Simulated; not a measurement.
# RbN: what a guessed cell relaxes into, part 4 of 4

Where does this trial cell of RbN go when cell and atoms are let free?

DFT PBE, scalar-relativistic, plane waves, PAW. Earlier steps stand in the parts before.

**6. Relaxing again on a mesh for the new cell**

Input file input.yaml:

```yaml
crystal:
  lattice:
    - [0.0, 3.6276913081, 3.6276913081]
    - [3.6276913081, 0.0, 3.6276913081]
    - [3.6276913081, 3.6276913081, 0.0]
  atoms:
    - { symbol: Rb, position: [0.5, 0.5, 0.5] }
    - { symbol: Rb, position: [0.75, 0.75, 0.75] }
    - { symbol: "N", position: [0.0, 0.0, 0.0], spin: 2.08 }
    - { symbol: "N", position: [0.25, 0.25, 0.25], spin: 2.08 }
basis:
  ecutwfc: 420
kpoints:
  mp_grid: { grid: [12, 12, 12] }
hamiltonian:
  xc: pbe
scf:
  occupations: { method: gaussian, width: 0.1 }
output:
  forces: true
  stress: true
  eigenvalues: true
  populations: true
magnetization:
  spin_polarized: true
relax:
  adjacent_minimum: "off"
  f_tol: 0.01
  max_steps: 80
  cell: { stress_tol: 0.05 }
```

Run with:

```sh
$ dft run input.yaml --threads 1 --pin off --max-ram 2560MiB --backend cpu --events-out ev --progress --plain --runs-dir out
```

Standard output, shortened:

```text
Warning: RAYON_NUM_THREADS=1 ignored (pool sized by the plan → 1); use --threads N
[...]
Pseudopotentials: kind: paw
Pseudopotential: Rb, paw, valence charge 9, recommended cutoff 420 eV (normal), Rb.paw
Pseudopotential: N, paw, valence charge 5, recommended cutoff 420 eV (normal), N.paw
Functional definition: PBE
[...]
Crystal: 4 atoms, lattice volume = 95.482 Å³
[...]
    - [3.6276913081, 3.6276913081, 0.0]
  atoms:
    - { symbol: Rb, position: [0.5, 0.5, 0.5] }
    - { symbol: Rb, position: [0.7499999999999999, 0.7499999999999999, 0.7499999999999999] }
    - { symbol: N, position: [0.0, 0.0, 0.0] }
    - { symbol: N, position: [0.25, 0.25, 0.25] }
--- Löwdin populations: 4 sites ---
  site symbol       q [e]    m [muB]
     0     Rb      8.2006    -0.0152
     1     Rb      8.2006    -0.0152
     2      N      5.6908     2.0300
     3      N      5.6908     2.0300
  spilling = 0.007753 (of n_electrons = 28.000000)
```

Run time: 39 s. Hardware: 1 thread of Intel Xeon at 2.70GHz, shared host; peak memory 0.54 GiB.

The steps of the relaxation:

| step | energy from step 1 (eV/cell) | largest force component (eV/Å) | pressure (GPa) | volume (Å³) |
| --- | --- | --- | --- | --- |
| 1 | 0.0000 | 0.0000 | -0.01 | 95.48 |
| 2 | 0.0000 | 0.0000 | -0.01 | 95.48 |

Step 1 is the start. Step 2 repeats the geometry before it on a plane-wave basis chosen anew for that cell, so its energy need not be comparable with the rows above.

Lengths and angles in the start's conventional setting:

|  | before | after | change |
| --- | --- | --- | --- |
| a (Å) | 7.255 | 7.255 | 0.0 % |
| b (Å) | 7.255 | 7.255 | 0.0 % |
| c (Å) | 7.255 | 7.255 | 0.0 % |
| volume (Å³/atom) | 23.87 | 23.87 | 0.0 % |
| shortest distance (Å) | 3.142 | 3.142 | 0.0 % |
| space group (0.01 Å) | Fd-3m | Fd-3m | same |

The run keeps the 48 symmetry operations of the start, so it could not have lowered the symmetry.

Per atom:

```tsv
atom	moment in the atom's sphere (μB)	Löwdin electrons
Rb1	0.02	8.20
Rb2	0.02	8.20
N3	1.89	5.69
N4	1.89	5.69
```

The Löwdin counts miss 0.22 of the 28 electrons, which the atomic orbitals do not span, so they are no charges.

**7. Changing settings: starting moments, xc_grid 4**

Input file input.yaml:

```yaml
crystal:
  lattice:
    - [0.0, 3.6276913081, 3.6276913081]
    - [3.6276913081, 0.0, 3.6276913081]
    - [3.6276913081, 3.6276913081, 0.0]
  atoms:
    - { symbol: Rb, position: [0.5, 0.5, 0.5], spin: 0.2 }
    - { symbol: Rb, position: [0.75, 0.75, 0.75], spin: 0.2 }
    - { symbol: "N", position: [0.0, 0.0, 0.0], spin: 0.2 }
    - { symbol: "N", position: [0.25, 0.25, 0.25], spin: 0.2 }
basis:
  ecutwfc: 420
  xc_grid: 4
kpoints:
  mp_grid: { grid: [12, 12, 12] }
hamiltonian:
  xc: pbe
scf:
  occupations: { method: gaussian, width: 0.1 }
output:
  forces: true
  eigenvalues: true
  stress: true
magnetization:
  spin_polarized: true
```

Run with:

```sh
$ dft run input.yaml --threads 1 --pin off --max-ram 2560MiB --backend cpu --events-out ev --progress --plain --runs-dir out
```

Standard output:

```text
Warning: RAYON_NUM_THREADS=1 ignored (pool sized by the plan → 1); use --threads N
Engine: dft, x86_64-unknown-linux-gnu
Pseudopotentials: kind: paw
Pseudopotential: Rb, paw, valence charge 9, recommended cutoff 420 eV (normal), Rb.paw
Pseudopotential: N, paw, valence charge 5, recommended cutoff 420 eV (normal), N.paw
Functional definition: PBE
  parameter kappa = 0.804
  parameter beta = 0.06672455060314922
  exchange = pbe_x(kappa = kappa, mu = beta*pi^2/3)
  correlation = pbe_c(beta = beta)
Crystal: 4 atoms, lattice volume = 95.482 Å³
Basis set: ecut = 420 eV, 1837 PW (Γ), exchange–correlation on 144×144×144 points (64 copies of the dense FFT grid, shifted against one another)
Bands: 19, of which v1, the nominal top of the filled ones, is band 14 counted from 1 (13 counted from 0)
Symmetry: 48 space group operations
Space group: Fd-3m (ITA 227), of the structure as read, at distance tolerance 4.6e-5 Å
Magnetic group: BNS 227.128 (UNI 1630), of the structure as read, at distance tolerance 4.6e-5 Å
k-points: 72 of 1728
Non-local potential: Rb, projectors of the file, l = 0: 3, l = 1: 2, l = 2: 2
Non-local potential: N, projectors of the file, l = 0: 2, l = 1: 2, l = 2: 1
PAW form: soft (Blöchl's): semilocal exchange-correlation on the pseudo side does not see the compensation charge
PAW one-centre angular grid: Rb, 110 points (default); XC on 64 Gauss nodes
PAW one-centre angular grid: N, 110 points (default); XC on 64 Gauss nodes
Initial density: superposition of atomic densities (chi_scale 0.1, normalization cell, long waves kept (reshape's long-wave potential 0.00 eV rms))
Starting moments: Σ|m| = 0.8 μB on 4 of 4 sites
Initial wavefunctions: pseudopotential atomic-orbital guess
Functional: x = pbe(κ = 0.804, μ = 0.2195149727645171), c = pbe(β = 0.06672455060314922)
SCF iter   1: F=—  HF=-7296.339033 eV  |F-HF|=—  |Δ(HF+E_count)|=         —  Δρ=3.60e-2 (↑3.05e-2 ↓3.60e-2)  dr2=5.43e0  dr2_m=2.17e-2  M=0.532 μB ∫|m|=0.534 μB  β_m=0.30  ethr=3.10e-3  ⟨swp⟩=8.0  Hψ=15474  notcnv=0
preconditioner: auto → Kerker (q_TF=auto, 2.224 Å⁻¹)  [metal: Δε(μ)=0.004 eV  Ē_g=11.519 eV  σ=0.100 eV  W_gap=0.02  n_scr=14 (ndim 8)  ℏωp=18.6 eV  f_vac=0.000  D(μ)=4.53/eV (n_scr^D=50)]
spin=Collinear: Kerker preconditioning applied to the charge; magnetization (m = ρ↑ − ρ↓) channel mixes plain (no charge-response kernel on spin).
SCF iter   2: F=—  HF=-7295.355483 eV  |F-HF|=—  |Δ(HF+E_count)|=   9.84e-1  Δρ=1.98e-2 (↑1.14e-2 ↓1.98e-2)  dr2=1.42e0  dr2_m=1.86e-2  M=0.623 μB ∫|m|=0.625 μB  β_m=0.30  ethr=3.10e-3  ⟨swp⟩=2.8  Hψ=5510  notcnv=0  defer=18
SCF iter   3: F=—  HF=-7295.024613 eV  |F-HF|=—  |Δ(HF+E_count)|=   3.31e-1  Δρ=8.24e-3 (↑7.26e-3 ↓8.24e-3)  dr2=1.57e-1  dr2_m=3.29e-2  M=0.788 μB ∫|m|=0.789 μB  β_m=0.30  ethr=3.10e-3  ⟨swp⟩=3.0  Hψ=4541  notcnv=0  defer=18
SCF iter   4: F=—  HF=-7294.984145 eV  |F-HF|=—  |Δ(HF+E_count)|=   4.05e-2  Δρ=1.01e-2 (↑1.01e-2 ↓5.89e-3)  dr2=3.56e-2  dr2_m=5.02e-2  M=0.968 μB ∫|m|=0.969 μB  β_m=0.30  ethr=5.61e-4  ⟨swp⟩=3.6  Hψ=6023  notcnv=0  defer=19
SCF iter   5: F=—  HF=-7294.998467 eV  |F-HF|=—  |Δ(HF+E_count)|=   1.43e-2  Δρ=9.01e-3 (↑9.01e-3 ↓8.57e-3)  dr2=9.28e-3  dr2_m=6.53e-2  M=1.155 μB ∫|m|=1.156 μB  β_m=0.30  ethr=1.27e-4  ⟨swp⟩=1.9  Hψ=3631  notcnv=0  defer=19
SCF iter   6: F=—  HF=-7295.024054 eV  |F-HF|=—  |Δ(HF+E_count)|=   2.56e-2  Δρ=1.06e-2 (↑9.41e-3 ↓1.06e-2)  dr2=2.43e-3  dr2_m=8.76e-2  M=1.374 μB ∫|m|=1.374 μB  β_m=0.30  ethr=3.31e-5  ⟨swp⟩=2.4  Hψ=4654  notcnv=0  defer=19
SCF iter   7: F=—  HF=-7295.055367 eV  |F-HF|=—  |Δ(HF+E_count)|=   3.13e-2  Δρ=1.18e-2 (↑1.18e-2 ↓1.13e-2)  dr2=5.80e-4  dr2_m=1.16e-1  M=1.615 μB ∫|m|=1.616 μB  β_m=0.30  ethr=8.67e-6  ⟨swp⟩=2.0  Hψ=4218  notcnv=0  defer=19
SCF iter   8: F=—  HF=-7295.094845 eV  |F-HF|=—  |Δ(HF+E_count)|=   3.95e-2  Δρ=1.21e-2 (↑1.17e-2 ↓1.21e-2)  dr2=1.72e-4  dr2_m=1.24e-1  M=1.820 μB ∫|m|=1.820 μB  β_m=0.30  ethr=2.07e-6  ⟨swp⟩=2.3  Hψ=4836  notcnv=0  defer=19
SCF iter   9: F=—  HF=-7295.136083 eV  |F-HF|=—  |Δ(HF+E_count)|=   4.12e-2  Δρ=1.24e-2 (↑1.24e-2 ↓1.18e-2)  dr2=5.61e-4  dr2_m=1.28e-1  M=2.015 μB ∫|m|=2.016 μB  β_m=0.30  ethr=6.14e-7  ⟨swp⟩=2.9  Hψ=4978  notcnv=0  defer=19
SCF iter  10: F=—  HF=-7295.179398 eV  |F-HF|=—  |Δ(HF+E_count)|=   4.33e-2  Δρ=1.38e-2 (↑1.38e-2 ↓1.18e-2)  dr2=5.20e-3  dr2_m=1.43e-1  M=2.245 μB ∫|m|=2.245 μB  β_m=0.30  ethr=6.14e-7  ⟨swp⟩=2.6  Hψ=4969  notcnv=0  defer=19
SCF iter  11: F=—  HF=-7295.228304 eV  |F-HF|=—  |Δ(HF+E_count)|=   4.89e-2  Δρ=1.57e-2 (↑1.57e-2 ↓1.26e-2)  dr2=1.26e-2  dr2_m=1.75e-1  M=2.527 μB ∫|m|=2.527 μB  β_m=0.30  ethr=6.14e-7  ⟨swp⟩=3.0  Hψ=4910  notcnv=0  defer=19
SCF iter  12: F=—  HF=-7295.291208 eV  |F-HF|=—  |Δ(HF+E_count)|=   6.29e-2  Δρ=1.92e-2 (↑1.92e-2 ↓1.38e-2)  dr2=3.75e-2  dr2_m=2.38e-1  M=2.888 μB ∫|m|=2.888 μB  β_m=1.00  ethr=6.14e-7  ⟨swp⟩=2.7  Hψ=4972  notcnv=0  defer=20
SCF iter  13: F=—  HF=-7295.547209 eV  |F-HF|=—  |Δ(HF+E_count)|=   2.56e-1  Δρ=2.53e-2 (↑2.53e-2 ↓1.53e-2)  dr2=1.32e-1  dr2_m=3.58e-1  M=3.992 μB ∫|m|=3.992 μB  β_m=1.00  ethr=6.14e-7  ⟨swp⟩=3.6  Hψ=7116  notcnv=0  defer=22
SCF iter  14: F=—  HF=-7295.734551 eV  |F-HF|=—  |Δ(HF+E_count)|=   1.87e-1  Δρ=1.09e-2 (↑1.09e-2 ↓1.72e-3)  dr2=1.70e-1  dr2_m=1.98e-2  M=4.000 μB ∫|m|=4.003 μB  β_m=0.30  ethr=6.14e-7  ⟨swp⟩=4.1  Hψ=7478  notcnv=0  defer=27
SCF iter  15: F=—  HF=-7295.782589 eV  |F-HF|=—  |Δ(HF+E_count)|=   4.80e-2  Δρ=1.05e-2 (↑1.05e-2 ↓2.15e-3)  dr2=1.71e-1  dr2_m=1.61e-2  M=4.000 μB ∫|m|=4.005 μB  β_m=0.30  ethr=6.14e-7  ⟨swp⟩=2.2  Hψ=4660  notcnv=0  defer=30
Mixer restart at iter 15: flushing history
spin-set hold released at iteration 15 (site moments contracting): the magnetisation degrees of freedom join the quasi-Newton model from the next iteration; the mixer history was flushed
SCF iter  16: F=—  HF=-7295.769588 eV  |F-HF|=—  |Δ(HF+E_count)|=   1.30e-2  Δρ=5.89e-3 (↑5.89e-3 ↓9.20e-4)  dr2=5.24e-2  dr2_m=6.39e-3  M=4.000 μB ∫|m|=4.007 μB  β_m=0.51  ethr=6.14e-7  ⟨swp⟩=3.5  Hψ=6300  notcnv=0  defer=30
SCF iter  17: F=—  HF=-7295.776591 eV  |F-HF|=—  |Δ(HF+E_count)|=   7.00e-3  Δρ=8.42e-4 (↑8.12e-4 ↓8.42e-4)  dr2=1.12e-3  dr2_m=2.37e-4  M=4.000 μB ∫|m|=4.011 μB  β_m=0.74  ethr=6.14e-7  ⟨swp⟩=3.5  Hψ=6570  notcnv=0  defer=43
SCF iter  18: F=—  HF=-7295.778249 eV  |F-HF|=—  |Δ(HF+E_count)|=   1.66e-3  Δρ=1.34e-4 (↑1.33e-4 ↓1.34e-4)  dr2=8.04e-5  dr2_m=3.95e-6  M=4.000 μB ∫|m|=4.013 μB  β_m=0.87  ethr=6.14e-7  ⟨swp⟩=2.0  Hψ=4514  notcnv=0  defer=46
SCF iter  19: F=—  HF=-7295.778297 eV  |F-HF|=—  |Δ(HF+E_count)|=   4.79e-5  Δρ=5.17e-5 (↑4.53e-5 ↓5.17e-5)  dr2=1.29e-5  dr2_m=5.81e-8  M=4.000 μB ∫|m|=4.013 μB  β_m=0.94  ethr=2.87e-7  ⟨swp⟩=2.2  Hψ=3847  notcnv=0  defer=65
SCF iter  20: F=—  HF=-7295.778303 eV  |F-HF|=—  |Δ(HF+E_count)|=   5.70e-6  Δρ=1.46e-5 (↑1.46e-5 ↓1.04e-5)  dr2=7.50e-7  dr2_m=5.15e-8  M=4.000 μB ∫|m|=4.013 μB  β_m=0.97  ethr=4.60e-8  ⟨swp⟩=2.7  Hψ=4395  notcnv=0  defer=65
SCF iter  21: F=-7295.778303 eV  HF=-7295.778303 eV  |F-HF|=2.66e-8  |Δ(HF+E_count)|=   1.73e-7  Δρ=2.94e-6 (↑2.53e-6 ↓2.94e-6)  dr2=4.18e-8  dr2_m=1.02e-9  M=4.000 μB ∫|m|=4.013 μB  ethr=3.57e-10  ⟨swp⟩=7.0  Hψ=16008  notcnv=0
SCF 1 converged in 21 iterations: F = -7295.778303 eV  dr2 = 4.18e-8
SCF converged after 21 iterations
Magnetization: 4.0000 μB (16.0000 up, 12.0000 down)
Absolute magnetization: 4.0128 μB (∫|ρ↑−ρ↓|, with the PAW one-centre terms)
Spin contamination: 0.0416 ħ² per cell (⟨S²⟩ above its minimum at these occupations)
Per-site moments (μB) at R_I (Å): [(0.015715589043398447, 1.2959400423348229), (0.015715589043398502, 1.2959400423348229), (1.8890230956518255, 1.2959400423348229), (1.8890230956518248, 1.295940042334823)]
Free energy (F): -7295.778303 eV
Harris-Foulkes:  -7295.778303 eV  (|F-HF|=2.66e-8)
Internal energy: -7295.765027 eV  (E = F + TS)
E sigma→0 (E₀):  -7295.771665 eV
Entropy (-TS):   -0.013276 eV (-3.319 meV/atom)
Fermi energy:    5.118817 eV
--- Per-component energies (eV) ---
  E_band       = -161.894650
  E_kinetic    = 630.842659
  E_local      = -1358.571709  (includes V_loc(G=0)·N_el)
  E_nonlocal   = 441.242424
  E_hartree    = 327.910747
  E_xc         = -377.396481
  E_vxc        = -421.010225  (∫ρ·V_xc dr)
  E_paw        = -5488.643872  (= ΣΔE_a)
  E_vpaw       = -110.221738  (= ΣTr[D̂ρ^β])
  E_aug_tail   = 0.000164  (compensation charges beyond the density's cutoff)
  E_ewald      = -1471.148959
  E_smearing   = -0.013276  (= −TS)
  E_closure    = -0.000000  (closes the sum)
  Σ components = -7295.778303   (vs F -7295.778303, Δ=0.00e0)
--- Forces (eV/Å), atoms counted from 1 ---
  atom   1  Rb    -0.00000000     0.00000000     0.00000000
  atom   2  Rb    -0.00000000    -0.00000000     0.00000000
  atom   3  N      0.00000000     0.00000000     0.00000000
  atom   4  N      0.00000000    -0.00000000    -0.00000000
  max |Σ_I F_I| component: 1.39e-17 eV/Å
--- Stress (GPa, compression-positive) ---
       -0.013120      -0.000000      -0.000000
       -0.000000      -0.013120      -0.000000
        0.000000      -0.000000      -0.013120
  P = ⅓ Tr σ = -0.0131 GPa (-0.131 kbar)
--- Band table (eV; the first three rows and the last of 144) ---
  k-point 0 ↑: bands = ["-22.6689", "-22.0505", "-8.1528", "-7.3339", "-6.9975", "-6.9975", "-6.9975", "-5.9888", "-5.9888", "-5.9888", "3.0206", "3.0206", "3.0206", "3.9206", "3.9206", "3.9206", "8.1899", "9.2257", "9.2257"]
  k-point 1 ↑: bands = ["-22.6613", "-22.0587", "-8.1596", "-7.3506", "-7.0099", "-7.0099", "-6.9974", "-5.9748", "-5.9748", "-5.9598", "3.0046", "3.0046", "3.0349", "3.8808", "3.9312", "3.9312", "8.3368", "9.3132", "9.3132"]
  k-point 2 ↑: bands = ["-22.6394", "-22.0823", "-8.1843", "-7.3908", "-7.0421", "-7.0421", "-6.9822", "-5.9384", "-5.9384", "-5.8951", "2.9645", "2.9645", "3.0273", "3.8463", "3.9599", "3.9599", "8.7233", "9.5617", "9.5617"]
  k-point 71 ↓: bands = ["-22.3540", "-22.3540", "-7.4081", "-7.4081", "-6.4980", "-6.4980", "-5.7131", "-5.7131", "-4.7671", "-4.7671", "4.8496", "4.8496", "5.8722", "5.8722", "6.8132", "6.8132", "10.4122", "10.4122", "10.6531"]
```

Wall time 34 s (1 thread of Intel Xeon at 2.70GHz, shared host); peak memory 0.63 GiB.

```tsv
run	ending	energy change	pressure (GPa)	gap (eV)	abs. moment (μB)	force (eV/Å)	cycles	time
step 6	converged	0	0.0	0.00	4.01	0.00	-	39 s
variant	converged	0.0 meV/atom	0.0	0.00	4.01	0.00	21	34 s
```

Changing the spin start and numerical grids hardly moves the energy: 0.0 meV/atom.

**8. What came out**

This closing draws on all 4 parts. Changes of volume or cell count from the first structure of part 1.

| quantity | value |
| --- | --- |
| symmetry at the end (tolerance 0.05 Å) | space group Fd-3m (No. 227) |
| conventional cell | a = 7.255 Å, b = 7.255 Å, c = 7.255 Å, α = 90.00°, β = 90.00°, γ = 90.00° |
| volume | 23.87 Å³/atom |
| energy over the elements (uncorrected; H, N, O, F and Cl as molecules) | +1.74 eV/atom |
| gap on the mesh | none (metal) |
| total moment | 4.00 μB/cell |

What this shows: The space group Fd-3m (No. 227) is kept, and the volume per atom shrinks by 15.3 % from the first guess. The formation energy is positive, so the separate elements lie lower. No finished test with a distortion of lower symmetry is shown, so the end may be a saddle point. Other magnetic orders were not searched.
